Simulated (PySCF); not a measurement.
# BeCl⁻: the SCF solver's settings, part 2 of 3

PySCF 2.14.0; each run moves one setting of the base script, with the edits that it forces. Earlier steps stand in the parts before.

### 4 Point-group symmetry on

Run 2 changes point-group symmetry: off → on.

Contents of input.py:

```python
from pyscf import gto, scf

mol = gto.M(
    atom='Be 0 0 0; Cl 0 0 2.171',
    basis='aug-cc-pvdz',
    charge=-1,
    spin=0,
    symmetry=True,
    verbose=4,
)
mf = scf.RHF(mol)
mf = mf.density_fit(auxbasis='def2-universal-jkfit')
mf.kernel()
mf.analyze()
print('orbital energies (hartree):', mf.mo_energy[..., max(0, mol.nelec[1]-3):mol.nelec[0]+3].round(4))
```

Command:

```
OMP_NUM_THREADS=1 python input.py
```

Log:

```text
[... 7 set-up lines left out, the same as in an earlier log ...]
[INPUT] symmetry True subgroup None
[... 6 set-up lines left out, the same as in an earlier log ...]
point group symmetry = Coov
symmetry origin: [0.         0.         3.32114867]
symmetry axis x: [1. 0. 0.]
symmetry axis y: [0. 1. 0.]
symmetry axis z: [0. 0. 1.]
num. orbitals of irrep A1 = 20
num. orbitals of irrep E1x = 11
num. orbitals of irrep E1y = 11
num. orbitals of irrep E2x = 4
num. orbitals of irrep E2y = 4
[... 6 set-up lines left out, the same as in an earlier log ...]
******** <class 'pyscf.df.df_jk.DFSymAdaptedRHF'> ********
method = DFSymAdaptedRHF
[... 11 set-up lines left out, the same as in an earlier log ...]
Freeze 0 electrons in irreps []
    22 free electrons in irreps A1 E1x E1y E2x E2y
[... 4 set-up lines left out, the same as in an earlier log ...]
init E= -474.066362041821
HOMO (A1) = -0.197253567664815  LUMO (E1y) = 0.0191475878965228  gap/eV = 5.88858
cycle= 1 E= -474.129156477887  delta_E= -0.0628  |g|= 0.287  |ddm|= 0.975
HOMO (A1) = -0.0390888563047682  LUMO (E1y) = 0.106433170966125  gap/eV = 3.95986
cycle= 2 E= -474.170208900213  delta_E= -0.0411  |g|= 0.138  |ddm|= 0.744
HOMO (A1) = -0.0525042351368221  LUMO (E1y) = 0.106476611754022  gap/eV = 4.32609
cycle= 3 E= -474.176905664329  delta_E= -0.0067  |g|= 0.0291  |ddm|= 0.232
HOMO (A1) = -0.0612974781371105  LUMO (E1y) = 0.106121639662511  gap/eV = 4.55571
cycle= 4 E= -474.178401412235  delta_E= -0.0015  |g|= 0.00843  |ddm|= 0.214
HOMO (A1) = -0.059826043798463  LUMO (E1y) = 0.10589920827369  gap/eV = 4.50961
cycle= 5 E= -474.178535335567  delta_E= -0.000134  |g|= 0.0025  |ddm|= 0.0631
HOMO (A1) = -0.0600897275342056  LUMO (E1y) = 0.105792765709767  gap/eV = 4.51389
cycle= 6 E= -474.178544592665  delta_E= -9.26e-06  |g|= 0.000683  |ddm|= 0.0149
HOMO (A1) = -0.0600622195637235  LUMO (E1y) = 0.10576947492666  gap/eV = 4.51251
cycle= 7 E= -474.178545383577  delta_E= -7.91e-07  |g|= 0.000148  |ddm|= 0.00541
HOMO (A1) = -0.0601030072786102  LUMO (E1y) = 0.105761551289112  gap/eV = 4.51340
cycle= 8 E= -474.178545419375  delta_E= -3.58e-08  |g|= 2.05e-05  |ddm|= 0.00126
HOMO (A1) = -0.0600998784005125  LUMO (E1y) = 0.105761540438328  gap/eV = 4.51332
cycle= 9 E= -474.178545420114  delta_E= -7.39e-10  |g|= 3.64e-06  |ddm|= 0.000154
HOMO (A1) = -0.0600998790929597  LUMO (E1y) = 0.105761519667456  gap/eV = 4.51332
Extra cycle  E= -474.178545420139  delta_E= -2.44e-11  |g|= 1.48e-06  |ddm|= 1.74e-05
converged SCF energy = -474.178545420139
**** SCF Summaries ****
Total Energy =                        -474.178545420138505
Nuclear Repulsion Energy =              16.574873488051594
One-electron Energy =                 -692.250924705475995
Two-electron Energy =                  201.497505797285896
Two-electron Coulomb Energy =          231.914200136662487
DFT Exchange-Correlation Energy =      -30.416694339376591
HOMO-LUMO gap [eV] =                     4.513318547486825
Wave-function symmetry id = 0
occupancy for each irrep:     A1  E1x  E1y  E2x  E2y
                               7    2    2    0    0
**** MO energy ****
MO #1 (A1 #1), energy= -104.612077565761 occ= 2
MO #2 (A1 #2), energy= -10.3376395183259 occ= 2
MO #3 (A1 #3), energy= -7.80394024354994 occ= 2
MO #4 (E1x #1), energy= -7.80294588038849 occ= 2
MO #5 (E1y #1), energy= -7.80294588038849 occ= 2
MO #6 (A1 #4), energy= -4.53377333233536 occ= 2
MO #7 (A1 #5), energy= -0.853638022575267 occ= 2
MO #8 (A1 #6), energy= -0.308710467851721 occ= 2
MO #9 (E1x #2), energy= -0.256091969736575 occ= 2
MO #10 (E1y #2), energy= -0.256091969736575 occ= 2
MO #11 (A1 #7), energy= -0.0600998790929597 occ= 2
MO #12 (E1x #3), energy= 0.105761519667456 occ= 0
MO #13 (E1y #3), energy= 0.105761519667456 occ= 0
MO #14 (A1 #8), energy= 0.109370293152871 occ= 0
MO #15 (A1 #9), energy= 0.171555153422764 occ= 0
MO #16 (E1x #4), energy= 0.253123554709471 occ= 0
MO #17 (E1y #4), energy= 0.253123554709471 occ= 0
MO #18 (A1 #10), energy= 0.257374203816623 occ= 0
MO #19 (E1x #5), energy= 0.29316087930669 occ= 0
MO #20 (E1y #5), energy= 0.29316087930669 occ= 0
MO #21 (A1 #11), energy= 0.324477759335066 occ= 0
MO #22 (E2x #1), energy= 0.384054929917079 occ= 0
MO #23 (E2y #1), energy= 0.384054929917079 occ= 0
MO #24 (A1 #12), energy= 0.427313964128802 occ= 0
MO #25 (E1x #6), energy= 0.441743694168538 occ= 0
MO #26 (E1y #6), energy= 0.441743694168538 occ= 0
MO #27 (A1 #13), energy= 0.498652823352678 occ= 0
MO #28 (A1 #14), energy= 0.547417282627342 occ= 0
MO #29 (E1x #7), energy= 0.559210802142224 occ= 0
MO #30 (E1y #7), energy= 0.559210802142224 occ= 0
MO #31 (E2x #2), energy= 0.688916227086468 occ= 0
MO #32 (E2y #2), energy= 0.688916227086468 occ= 0
MO #33 (A1 #15), energy= 0.718285450888003 occ= 0
MO #34 (E1x #8), energy= 0.760214395178641 occ= 0
MO #35 (E1y #8), energy= 0.760214395178641 occ= 0
MO #36 (A1 #16), energy= 0.922601387044202 occ= 0
MO #37 (E2x #3), energy= 0.986373475745796 occ= 0
MO #38 (E2y #3), energy= 0.986373475745796 occ= 0
MO #39 (E1x #9), energy= 1.057556029384 occ= 0
MO #40 (E1y #9), energy= 1.057556029384 occ= 0
MO #41 (A1 #17), energy= 1.15155084626753 occ= 0
MO #42 (E1x #10), energy= 1.17065687959236 occ= 0
MO #43 (E1y #10), energy= 1.17065687959236 occ= 0
MO #44 (A1 #18), energy= 1.33553974281288 occ= 0
MO #45 (E2x #4), energy= 1.61803935741647 occ= 0
MO #46 (E2y #4), energy= 1.61803935741647 occ= 0
MO #47 (A1 #19), energy= 1.65069249083947 occ= 0
MO #48 (E1x #11), energy= 1.69478592053856 occ= 0
MO #49 (E1y #11), energy= 1.69478592053856 occ= 0
MO #50 (A1 #20), energy= 1.74800405164222 occ= 0
 ** Mulliken pop on meta-lowdin orthogonal AOs  **
 ** Mulliken pop  **
pop of  0 Be 1s           1.99999
pop of  0 Be 2s           1.76192
pop of  0 Be 3s           0.02809
pop of  0 Be 4s           0.10631
pop of  0 Be 2px          0.00733
pop of  0 Be 2py          0.00733
pop of  0 Be 2pz          0.13750
pop of  0 Be 3px          0.00006
pop of  0 Be 3py          0.00006
pop of  0 Be 3pz          0.00826
pop of  0 Be 4px          0.00001
pop of  0 Be 4py          0.00001
pop of  0 Be 4pz          0.00979
pop of  0 Be 3dxy         0.00000
pop of  0 Be 3dyz         0.00100
pop of  0 Be 3dz^2        0.00189
pop of  0 Be 3dxz         0.00100
pop of  0 Be 3dx2-y2      0.00000
pop of  0 Be 4dxy         0.00000
pop of  0 Be 4dyz         0.00002
pop of  0 Be 4dz^2        0.00082
pop of  0 Be 4dxz         0.00002
pop of  0 Be 4dx2-y2      0.00000
pop of  1 Cl 1s           2.00000
pop of  1 Cl 2s           1.99998
pop of  1 Cl 3s           1.98482
pop of  1 Cl 4s           0.01891
pop of  1 Cl 5s           0.00211
pop of  1 Cl 2px          2.00000
pop of  1 Cl 2py          2.00000
pop of  1 Cl 2pz          2.00000
pop of  1 Cl 3px          1.98358
pop of  1 Cl 3py          1.98358
pop of  1 Cl 3pz          1.89805
pop of  1 Cl 4px          0.00655
pop of  1 Cl 4py          0.00655
pop of  1 Cl 4pz          0.01386
pop of  1 Cl 5px          0.00001
pop of  1 Cl 5py          0.00001
pop of  1 Cl 5pz          0.01531
pop of  1 Cl 3dxy         0.00000
pop of  1 Cl 3dyz         0.00089
pop of  1 Cl 3dz^2        0.00750
pop of  1 Cl 3dxz         0.00089
pop of  1 Cl 3dx2-y2      0.00000
pop of  1 Cl 4dxy         0.00000
pop of  1 Cl 4dyz         0.00054
pop of  1 Cl 4dz^2        0.00490
pop of  1 Cl 4dxz         0.00054
pop of  1 Cl 4dx2-y2      0.00000
 ** Mulliken atomic charges  **
charge of    0Be =     -0.07142
charge of    1Cl =     -0.92858

WARN: System has nonzero charge -1; the dipole moment is origin-dependent.
Location of origin: [0. 0. 0.]

Dipole moment(X, Y, Z, Debye):  0.00000,  0.00000, -1.91063
orbital energies (hartree): [-0.2561 -0.2561 -0.0601  0.1058  0.1058  0.1094]
```

Run time: 1 s. Hardware: 1 thread of Arm Neoverse V1, shared host.

Outcome: E(SCF) = -474.178545 Eh (no change), 9 cycles.

### 5 Damping 0.8

Run 3 changes damping: none → 0.8.

Contents of input.py:

```python
from pyscf import gto, scf

mol = gto.M(
    atom='Be 0 0 0; Cl 0 0 2.171',
    basis='aug-cc-pvdz',
    charge=-1,
    spin=0,
    verbose=4,
)
mf = scf.RHF(mol)
mf = mf.density_fit(auxbasis='def2-universal-jkfit')
mf.damp = 0.8
mf.diis_start_cycle = 8
mf.kernel()
mf.analyze()
print('orbital energies (hartree):', mf.mo_energy[..., max(0, mol.nelec[1]-3):mol.nelec[0]+3].round(4))
```

Command:

```
OMP_NUM_THREADS=1 python input.py
```

Log:

```text
[... 20 set-up lines left out, the same as in an earlier log ...]
******** <class 'pyscf.df.df_jk.DFRHF'> ********
method = DFRHF
[... 1 set-up line left out, the same as in an earlier log ...]
damping factor = 0.8
[... 2 set-up lines left out, the same as in an earlier log ...]
diis_start_cycle = 8
[... 10 set-up lines left out, the same as in an earlier log ...]
init E= -474.066362041821
  HOMO = -0.197253567664819  LUMO = 0.0191475878965228  gap/eV = 5.88858
cycle= 1 E= -474.129156477889  delta_E= -0.0628  |g|= 0.287  |ddm|= 0.975
  HOMO = -0.163965042704795  LUMO = 0.0374770354053729  gap/eV = 5.48152
cycle= 2 E= -474.147494238219  delta_E= -0.0183  |g|= 0.21  |ddm|= 0.174
  HOMO = -0.138878672533372  LUMO = 0.0516418823409885  gap/eV = 5.18433
cycle= 3 E= -474.15819522865  delta_E= -0.0107  |g|= 0.156  |ddm|= 0.141
  HOMO = -0.119873486259756  LUMO = 0.0627945967124598  gap/eV = 4.97065
cycle= 4 E= -474.164655951457  delta_E= -0.00646  |g|= 0.118  |ddm|= 0.115
  HOMO = -0.105407526360641  LUMO = 0.071636379881382  gap/eV = 4.81761
cycle= 5 E= -474.16871662592  delta_E= -0.00406  |g|= 0.0912  |ddm|= 0.0956
  HOMO = -0.0943555105841092  LUMO = 0.078667055588287  gap/eV = 4.70818
cycle= 6 E= -474.171379320954  delta_E= -0.00266  |g|= 0.0726  |ddm|= 0.0802
  HOMO = -0.085891497509319  LUMO = 0.0842650969742584  gap/eV = 4.63020
cycle= 7 E= -474.173197253339  delta_E= -0.00182  |g|= 0.0593  |ddm|= 0.068
  HOMO = -0.0537920694415954  LUMO = 0.106500087775779  gap/eV = 4.36177
cycle= 8 E= -474.177497484822  delta_E= -0.0043  |g|= 0.028  |ddm|= 0.271
  HOMO = -0.0586265825108845  LUMO = 0.106203029901434  gap/eV = 4.48524
cycle= 9 E= -474.178297727841  delta_E= -0.0008  |g|= 0.0119  |ddm|= 0.119
  HOMO = -0.0595628435191724  LUMO = 0.106005584979372  gap/eV = 4.50535
cycle= 10 E= -474.178479838136  delta_E= -0.000182  |g|= 0.00582  |ddm|= 0.052
  HOMO = -0.0602004363613065  LUMO = 0.105813300611857  gap/eV = 4.51746
cycle= 11 E= -474.178544055067  delta_E= -6.42e-05  |g|= 0.000968  |ddm|= 0.0489
  HOMO = -0.0601146905925096  LUMO = 0.105762935025336  gap/eV = 4.51376
cycle= 12 E= -474.178545362278  delta_E= -1.31e-06  |g|= 0.000216  |ddm|= 0.00632
  HOMO = -0.0600780317784086  LUMO = 0.105763531727097  gap/eV = 4.51278
cycle= 13 E= -474.178545414214  delta_E= -5.19e-08  |g|= 6.28e-05  |ddm|= 0.00113
  HOMO = -0.060103262383729  LUMO = 0.10576213314449  gap/eV = 4.51343
cycle= 14 E= -474.178545420025  delta_E= -5.81e-09  |g|= 8.67e-06  |ddm|= 0.000409
  HOMO = -0.0600997297727408  LUMO = 0.10576129988635  gap/eV = 4.51331
cycle= 15 E= -474.17854542014  delta_E= -1.16e-10  |g|= 2.02e-06  |ddm|= 5.88e-05
  HOMO = -0.0600995684807553  LUMO = 0.105761518795968  gap/eV = 4.51331
Extra cycle  E= -474.178545420144  delta_E= -4.04e-12  |g|= 8.14e-07  |ddm|= 7.1e-06
converged SCF energy = -474.178545420144
**** SCF Summaries ****
Total Energy =                        -474.178545420144360
Nuclear Repulsion Energy =              16.574873488051594
One-electron Energy =                 -692.250928808911112
Two-electron Energy =                  201.497509900715130
Two-electron Coulomb Energy =          231.914204851087192
DFT Exchange-Correlation Energy =      -30.416694950372062
HOMO-LUMO gap [eV] =                     4.513310071583818
**** MO energy ****
MO #1   energy= -104.612078557308  occ= 2
MO #2   energy= -10.3376402663422  occ= 2
MO #3   energy= -7.80394102648525  occ= 2
MO #4   energy= -7.80294665805609  occ= 2
MO #5   energy= -7.80294665805608  occ= 2
MO #6   energy= -4.5337722684467   occ= 2
MO #7   energy= -0.853638226040639 occ= 2
MO #8   energy= -0.308710561505117 occ= 2
MO #9   energy= -0.256092240226842 occ= 2
MO #10  energy= -0.256092240226841 occ= 2
MO #11  energy= -0.0600995684807553 occ= 2
MO #12  energy= 0.105761518795968  occ= 0
MO #13  energy= 0.10576151879597   occ= 0
MO #14  energy= 0.109370335741111  occ= 0
MO #15  energy= 0.171555150753127  occ= 0
MO #16  energy= 0.253123869689483  occ= 0
MO #17  energy= 0.253123869689484  occ= 0
MO #18  energy= 0.257374109776217  occ= 0
MO #19  energy= 0.293160752948527  occ= 0
MO #20  energy= 0.293160752948531  occ= 0
MO #21  energy= 0.324477984651782  occ= 0
MO #22  energy= 0.384055032088549  occ= 0
MO #23  energy= 0.38405503208855   occ= 0
MO #24  energy= 0.427313975727523  occ= 0
MO #25  energy= 0.441743901373881  occ= 0
MO #26  energy= 0.441743901373881  occ= 0
MO #27  energy= 0.49865301301185   occ= 0
MO #28  energy= 0.547417615428729  occ= 0
MO #29  energy= 0.559211178513126  occ= 0
MO #30  energy= 0.55921117851313   occ= 0
MO #31  energy= 0.688916078451503  occ= 0
MO #32  energy= 0.688916078451508  occ= 0
MO #33  energy= 0.718285637887967  occ= 0
MO #34  energy= 0.760214363347964  occ= 0
MO #35  energy= 0.760214363347966  occ= 0
MO #36  energy= 0.922601523335973  occ= 0
MO #37  energy= 0.986373876860493  occ= 0
MO #38  energy= 0.986373876860498  occ= 0
MO #39  energy= 1.05755632641133   occ= 0
MO #40  energy= 1.05755632641133   occ= 0
MO #41  energy= 1.15155125318147   occ= 0
MO #42  energy= 1.17065682530527   occ= 0
MO #43  energy= 1.17065682530528   occ= 0
MO #44  energy= 1.33553945393384   occ= 0
MO #45  energy= 1.61803912228987   occ= 0
MO #46  energy= 1.61803912228989   occ= 0
MO #47  energy= 1.65069252457397   occ= 0
MO #48  energy= 1.69478570797994   occ= 0
MO #49  energy= 1.69478570797996   occ= 0
MO #50  energy= 1.74800393949984   occ= 0
 ** Mulliken pop on meta-lowdin orthogonal AOs  **
 ** Mulliken pop  **
pop of  0 Be 1s           1.99999
pop of  0 Be 2s           1.76192
pop of  0 Be 3s           0.02809
pop of  0 Be 4s           0.10631
pop of  0 Be 2px          0.00733
pop of  0 Be 2py          0.00733
pop of  0 Be 2pz          0.13750
pop of  0 Be 3px          0.00006
pop of  0 Be 3py          0.00006
pop of  0 Be 3pz          0.00826
pop of  0 Be 4px          0.00001
pop of  0 Be 4py          0.00001
pop of  0 Be 4pz          0.00979
pop of  0 Be 3dxy         0.00000
pop of  0 Be 3dyz         0.00100
pop of  0 Be 3dz^2        0.00189
pop of  0 Be 3dxz         0.00100
pop of  0 Be 3dx2-y2      0.00000
pop of  0 Be 4dxy         0.00000
pop of  0 Be 4dyz         0.00002
pop of  0 Be 4dz^2        0.00082
pop of  0 Be 4dxz         0.00002
pop of  0 Be 4dx2-y2      0.00000
pop of  1 Cl 1s           2.00000
pop of  1 Cl 2s           1.99998
pop of  1 Cl 3s           1.98482
pop of  1 Cl 4s           0.01891
pop of  1 Cl 5s           0.00211
pop of  1 Cl 2px          2.00000
pop of  1 Cl 2py          2.00000
pop of  1 Cl 2pz          2.00000
pop of  1 Cl 3px          1.98358
pop of  1 Cl 3py          1.98358
pop of  1 Cl 3pz          1.89805
pop of  1 Cl 4px          0.00655
pop of  1 Cl 4py          0.00655
pop of  1 Cl 4pz          0.01386
pop of  1 Cl 5px          0.00001
pop of  1 Cl 5py          0.00001
pop of  1 Cl 5pz          0.01531
pop of  1 Cl 3dxy         0.00000
pop of  1 Cl 3dyz         0.00089
pop of  1 Cl 3dz^2        0.00750
pop of  1 Cl 3dxz         0.00089
pop of  1 Cl 3dx2-y2      0.00000
pop of  1 Cl 4dxy         0.00000
pop of  1 Cl 4dyz         0.00054
pop of  1 Cl 4dz^2        0.00490
pop of  1 Cl 4dxz         0.00054
pop of  1 Cl 4dx2-y2      0.00000
 ** Mulliken atomic charges  **
charge of    0Be =     -0.07142
charge of    1Cl =     -0.92858

WARN: System has nonzero charge -1; the dipole moment is origin-dependent.
Location of origin: [0. 0. 0.]

Dipole moment(X, Y, Z, Debye): -0.00000, -0.00000, -1.91060
orbital energies (hartree): [-0.2561 -0.2561 -0.0601  0.1058  0.1058  0.1094]
```

Run time: 0.98 s. Hardware: 1 thread of Arm Neoverse V1, shared host.

Outcome: E(SCF) = -474.178545 Eh (no change), 15 cycles.

The script also starts DIIS later, which adds to the count of cycles.

[end of part 2 of 3]
